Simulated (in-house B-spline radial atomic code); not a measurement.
# Mt⁴⁺: excited configurations

Aim: the energies of several excited configurations of Mt⁴⁺ above a reference configuration, each from its own self-consistent run.

Program: in-house B-spline radial atomic code version 1. Level of theory: non-relativistic RPBE, spin-polarised, spherical fractional occupations, point nucleus, basis-set limit. These are calculated values, not measurements, unless marked.

**1. The system**

| Property | Result |
| --- | --- |
| element | meitnerium (Z = 109) |
| charge | +4 |
| electrons | 105 |
| configuration | [Rn] 5f14 6d5 |
| Hamiltonian | non-relativistic |
| nucleus | point |

Outer shells as boxes (Hund's rule):

[Rn] 5f14 6d5
```
[Rn] core
5f [↑↓][↑↓][↑↓][↑↓][↑↓][↑↓][↑↓]
6d [↑ ][↑ ][↑ ][↑ ][↑ ]
```

Where spins are not typed, each open shell is filled with up spins first.

Input settings:

```ini
Z = 109
electrons = 105.0
configuration = [Rn] 5f14 6d5
hamiltonian = nr
method = rpbe,pbe
spin_polarised = True
```

From the earlier run of the reference: total energy -38386.716638 hartree. Levels, eight at most:

```csv
orbital,occupation,energy (eV),<r> (bohr)
5d down,5,-280.18,0.6299
5f up,7,-111.02,0.7395
5f down,7,-110.44,0.7355
6s up,1,-109.90,1.234
6s down,1,-107.02,1.223
6p up,3,-86.317,1.338
6p down,3,-83.045,1.328
6d up,5,-49.416,1.661
```

**2. Run with 1s2 2s2 2p6 3s2 3p6 3d10 4s2 4p6 4d10 4f14 5s2 5p6 5d10 5f14 6s2 6p6 6d3,1 7d0,1**

In configurations, two counts after a shell (as in p1,2) give the electrons with spin up and with spin down.

Input settings:

```ini
Z = 109
electrons = 105.0
configuration = 1s2 2s2 2p6 3s2 3p6 3d10 4s2 4p6 4d10 4f14 5s2 5p6 5d10 5f14 6s2 6p6 6d3,1 7d0,1
hamiltonian = nr
method = rpbe,pbe
spin_polarised = True
```

Results of the run (chosen fields of its result record, rounded):

```text
status: converged
iterations: 10
energy [hartree]: {"total": -38385.4845947, "kinetic": 38379.1428703, "nuclear": -90833.5923813, "coulomb": 14642.6911271, "xc": -573.726210898}
orbitals [hartree, bohr; first row names the columns]:
  - ["name", "occ", "eps", "<r>"]
  - ["1s up", 1.0, -5251.8766, 0.013856]
  - ["1s down", 1.0, -5251.8767, 0.013856]
  - ["2s up", 1.0, -944.39565, 0.057634]
  - ["2s down", 1.0, -944.39227, 0.057634]
  - ["2p up", 3.0, -918.86819, 0.048506]
  - ["2p down", 3.0, -918.86559, 0.048506]
  - ["3s up", 1.0, -253.22902, 0.14166]
  - ["3s down", 1.0, -253.22776, 0.14165]
  - ["3p up", 3.0, -240.26947, 0.13378]
  - ["3p down", 3.0, -240.26832, 0.13378]
  - ["3d up", 5.0, -216.06087, 0.11514]
  - ["3d down", 5.0, -216.05887, 0.11514]
  - ["4s up", 1.0, -71.420463, 0.29349]
  - ["4s down", 1.0, -71.418663, 0.29349]
  - ["4p up", 3.0, -65.080946, 0.29056]
  - ["4p down", 3.0, -65.078962, 0.29056]
  - ["4d up", 5.0, -53.173475, 0.28195]
  - ["4d down", 5.0, -53.170976, 0.28195]
  - ["4f up", 7.0, -36.408721, 0.26072]
  - ["4f down", 7.0, -36.406334, 0.26071]
  - ["5s up", 1.0, -18.240407, 0.57815]
  - ["5s down", 1.0, -18.236106, 0.57817]
  - ["5p up", 3.0, -15.508616, 0.59314]
  - ["5p down", 3.0, -15.504401, 0.59314]
  - ["5d up", 5.0, -10.565908, 0.63]
  - ["5d down", 5.0, -10.561393, 0.62987]
  - ["5f up", 7.0, -4.3329056, 0.73747]
  - ["5f down", 7.0, -4.3246028, 0.73591]
  - ["6s up", 1.0, -4.2504123, 1.2242]
  - ["6s down", 1.0, -4.2086423, 1.2201]
  - ["6p up", 3.0, -3.3716652, 1.3233]
  - ["6p down", 3.0, -3.3241419, 1.3192]
  - ["6d up", 3.0, -1.9812034, 1.6226]
  - ["6d down", 1.0, -1.927074, 1.627]
  - ["7d down", 1.0, -0.81693298, 3.7911]
sum_r [bohr^k]: {"-1": 833.3357, "1": 53.45695, "2": 62.25804}
energy_minus_base [hartree]: 1.23204373
```

Run time: 0.29 s. Hardware: 1 thread, shared host.

energy_minus_base is the energy less that of the reference run.

**3. Configuration 1s2 2s2 2p6 3s2 3p6 3d10 4s2 4p6 4d10 4f14 5s2 5p6 5d10 5f7,6 6s2 6p6 6d5,0 6f1,0**

Input settings:

```ini
Z = 109
electrons = 105.0
configuration = 1s2 2s2 2p6 3s2 3p6 3d10 4s2 4p6 4d10 4f14 5s2 5p6 5d10 5f7,6 6s2 6p6 6d5,0 6f1,0
hamiltonian = nr
method = rpbe,pbe
spin_polarised = True
```

From the record:

```text
status: converged
iterations: 10
energy [hartree]: {"total": -38383.2025762, "kinetic": 38376.8822174, "nuclear": -90805.1714103, "coulomb": 14618.4755502, "xc": -573.388933621}
orbitals [hartree, bohr; first row names the columns]:
  - ["name", "occ", "eps", "<r>"]
  - ["1s up", 1.0, -5252.141, 0.013856]
  - ["1s down", 1.0, -5252.1411, 0.013856]
  - ["2s up", 1.0, -944.68455, 0.057635]
  - ["2s down", 1.0, -944.67349, 0.057635]
  - ["2p up", 3.0, -919.15127, 0.048507]
  - ["2p down", 3.0, -919.14298, 0.048507]
  - ["3s up", 1.0, -253.53887, 0.14165]
  - ["3s down", 1.0, -253.52192, 0.14165]
  - ["3p up", 3.0, -240.57864, 0.13378]
  - ["3p down", 3.0, -240.56296, 0.13378]
  - ["3d up", 5.0, -216.36885, 0.11514]
  - ["3d down", 5.0, -216.3538, 0.11514]
  - ["4s up", 1.0, -71.708996, 0.29348]
  - ["4s down", 1.0, -71.698605, 0.29345]
  - ["4p up", 3.0, -65.369903, 0.29055]
  - ["4p down", 3.0, -65.358739, 0.29052]
  - ["4d up", 5.0, -53.464105, 0.28193]
  - ["4d down", 5.0, -53.450624, 0.2819]
  - ["4f up", 7.0, -36.706017, 0.26067]
  - ["4f down", 7.0, -36.689286, 0.26064]
  - ["5s up", 1.0, -18.497431, 0.57707]
  - ["5s down", 1.0, -18.452039, 0.57709]
  - ["5p up", 3.0, -15.760527, 0.59176]
  - ["5p down", 3.0, -15.715193, 0.59173]
  - ["5d up", 5.0, -10.805356, 0.62758]
  - ["5d down", 5.0, -10.759123, 0.62728]
  - ["5f up", 7.0, -4.5390942, 0.72897]
  - ["5f down", 6.0, -4.4849243, 0.72589]
  - ["6s up", 1.0, -4.323304, 1.213]
  - ["6s down", 1.0, -4.1961283, 1.2039]
  - ["6p up", 3.0, -3.4303743, 1.3092]
  - ["6p down", 3.0, -3.2904111, 1.3003]
  - ["6d up", 5.0, -2.0115748, 1.5986]
  - ["6f up", 1.0, -0.79611518, 2.7854]
sum_r [bohr^k]: {"-1": 833.075, "1": 52.93067, "2": 56.5107}
energy_minus_base [hartree]: 3.51406224
```

It took 0.27 s on 1 thread, shared host.

**4. 1s2 2s2 2p6 3s2 3p6 3d10 4s2 4p6 4d10 4f14 5s2 5p6 5d10 5f14 6s2 6p6 6d4,1**

Input settings:

```ini
Z = 109
electrons = 105.0
configuration = 1s2 2s2 2p6 3s2 3p6 3d10 4s2 4p6 4d10 4f14 5s2 5p6 5d10 5f14 6s2 6p6 6d4,1
hamiltonian = nr
method = rpbe,pbe
spin_polarised = True
```

From the record:

```text
status: converged
iterations: 10
energy [hartree]: {"total": -38386.6090851, "kinetic": 38380.242565, "nuclear": -90862.093584, "coulomb": 14669.3819282, "xc": -574.139994287}
orbitals [hartree, bohr; first row names the columns]:
  - ["name", "occ", "eps", "<r>"]
  - ["1s up", 1.0, -5251.6142, 0.013856]
  - ["1s down", 1.0, -5251.6142, 0.013856]
  - ["2s up", 1.0, -944.13328, 0.057634]
  - ["2s down", 1.0, -944.12805, 0.057634]
  - ["2p up", 3.0, -918.60539, 0.048506]
  - ["2p down", 3.0, -918.60135, 0.048506]
  - ["3s up", 1.0, -252.9685, 0.14166]
  - ["3s down", 1.0, -252.96655, 0.14165]
  - ["3p up", 3.0, -240.0088, 0.13378]
  - ["3p down", 3.0, -240.007, 0.13378]
  - ["3d up", 5.0, -215.79993, 0.11514]
  - ["3d down", 5.0, -215.79683, 0.11514]
  - ["4s up", 1.0, -71.161598, 0.2935]
  - ["4s down", 1.0, -71.158799, 0.29349]
  - ["4p up", 3.0, -64.822099, 0.29057]
  - ["4p down", 3.0, -64.819015, 0.29056]
  - ["4d up", 5.0, -52.914649, 0.28195]
  - ["4d down", 5.0, -52.910767, 0.28195]
  - ["4f up", 7.0, -36.149825, 0.26072]
  - ["4f down", 7.0, -36.146117, 0.26072]
  - ["5s up", 1.0, -17.985111, 0.57817]
  - ["5s down", 1.0, -17.978424, 0.57821]
  - ["5p up", 3.0, -15.253415, 0.59318]
  - ["5p down", 3.0, -15.246856, 0.59318]
  - ["5d up", 5.0, -10.311106, 0.63012]
  - ["5d down", 5.0, -10.304083, 0.62992]
  - ["5f up", 7.0, -4.0809481, 0.73878]
  - ["5f down", 7.0, -4.0682053, 0.73641]
  - ["6s up", 1.0, -4.0247706, 1.2319]
  - ["6s down", 1.0, -3.9622875, 1.2256]
  - ["6p up", 3.0, -3.1559469, 1.3362]
  - ["6p down", 3.0, -3.0848819, 1.3298]
  - ["6d up", 4.0, -1.7974861, 1.6631]
  - ["6d down", 1.0, -1.71699, 1.6716]
sum_r [bohr^k]: {"-1": 833.5972, "1": 51.59291, "2": 50.45707}
energy_minus_base [hartree]: 0.107553422
```

It took 0.28 s on 1 thread, shared host.

**5. Configuration 1s2 2s2 2p6 3s2 3p6 3d10 4s2 4p6 4d10 4f14 5s2 5p6 5d10 5f14 6s2 6p6 6d2,3**

Input settings:

```ini
Z = 109
electrons = 105.0
configuration = 1s2 2s2 2p6 3s2 3p6 3d10 4s2 4p6 4d10 4f14 5s2 5p6 5d10 5f14 6s2 6p6 6d2,3
hamiltonian = nr
method = rpbe,pbe
spin_polarised = True
```

From the record:

```text
status: converged
iterations: 9
energy [hartree]: {"total": -38386.5555379, "kinetic": 38380.1837118, "nuclear": -90861.7799905, "coulomb": 14669.1210813, "xc": -574.080340482}
orbitals [hartree, bohr; first row names the columns]:
  - ["name", "occ", "eps", "<r>"]
  - ["1s up", 1.0, -5251.617, 0.013856]
  - ["1s down", 1.0, -5251.617, 0.013856]
  - ["2s up", 1.0, -944.13255, 0.057634]
  - ["2s down", 1.0, -944.13429, 0.057634]
  - ["2p up", 3.0, -918.60546, 0.048506]
  - ["2p down", 3.0, -918.6068, 0.048506]
  - ["3s up", 1.0, -252.96993, 0.14166]
  - ["3s down", 1.0, -252.97058, 0.14166]
  - ["3p up", 3.0, -240.01034, 0.13378]
  - ["3p down", 3.0, -240.01094, 0.13378]
  - ["3d up", 5.0, -215.8006, 0.11514]
  - ["3d down", 5.0, -215.80164, 0.11514]
  - ["4s up", 1.0, -71.162398, 0.29349]
  - ["4s down", 1.0, -71.163332, 0.29349]
  - ["4p up", 3.0, -64.822711, 0.29056]
  - ["4p down", 3.0, -64.82374, 0.29056]
  - ["4d up", 5.0, -52.914732, 0.28195]
  - ["4d down", 5.0, -52.916026, 0.28195]
  - ["4f up", 7.0, -36.150036, 0.26072]
  - ["4f down", 7.0, -36.151273, 0.26072]
  - ["5s up", 1.0, -17.983135, 0.57819]
  - ["5s down", 1.0, -17.985367, 0.57818]
  - ["5p up", 3.0, -15.251512, 0.59317]
  - ["5p down", 3.0, -15.2537, 0.59317]
  - ["5d up", 5.0, -10.308871, 0.62999]
  - ["5d down", 5.0, -10.311212, 0.63005]
  - ["5f up", 7.0, -4.0749415, 0.73724]
  - ["5f down", 7.0, -4.0791702, 0.73802]
  - ["6s up", 1.0, -3.986869, 1.228]
  - ["6s down", 1.0, -4.0074975, 1.2301]
  - ["6p up", 3.0, -3.1127432, 1.3322]
  - ["6p down", 3.0, -3.1362051, 1.3343]
  - ["6d up", 2.0, -1.7482551, 1.6677]
  - ["6d down", 3.0, -1.7749549, 1.6651]
sum_r [bohr^k]: {"-1": 833.5943, "1": 51.60235, "2": 50.50089}
energy_minus_base [hartree]: 0.161100574
```

Run time: 0.25 s. Hardware: 1 thread, shared host.

**6. Energies above the reference**

| net move | configuration | 2|M_S|+1 | energy above the reference (eV) | largest <r> (bohr) |
| --- | --- | --- | --- | --- |
| same shells, spins typed | 1s2 2s2 2p6 3s2 3p6 3d10 4s2 4p6 4d10 4f14 5s2 5p6 5d10 5f14 6s2 6p6 6d4,1 | 4 | 2.927 | 1.67 |
| same shells, spins typed | 1s2 2s2 2p6 3s2 3p6 3d10 4s2 4p6 4d10 4f14 5s2 5p6 5d10 5f14 6s2 6p6 6d2,3 | 2 | 4.384 | 1.67 |
| 6d → 7d, spins typed | 1s2 2s2 2p6 3s2 3p6 3d10 4s2 4p6 4d10 4f14 5s2 5p6 5d10 5f14 6s2 6p6 6d3,1 7d0,1 | 2 | 33.526 | 3.79 |
| 5f → 6f, spins typed | 1s2 2s2 2p6 3s2 3p6 3d10 4s2 4p6 4d10 4f14 5s2 5p6 5d10 5f7,6 6s2 6p6 6d5,0 6f1,0 | 8 | 95.623 | 2.79 |

What this shows: The energies run from 2.927 eV (same shells, spins typed) to 95.623 eV (5f → 6f, spins typed). 1 of them lies more than 60 % above minus the reference's highest level (49.416 eV), in the range where a state can decay by emitting an electron. The reference has 2|M_S|+1 = 6; 4 of the configurations differ from it in spin. These are spherical averages at the typed spins, not spectroscopic levels.
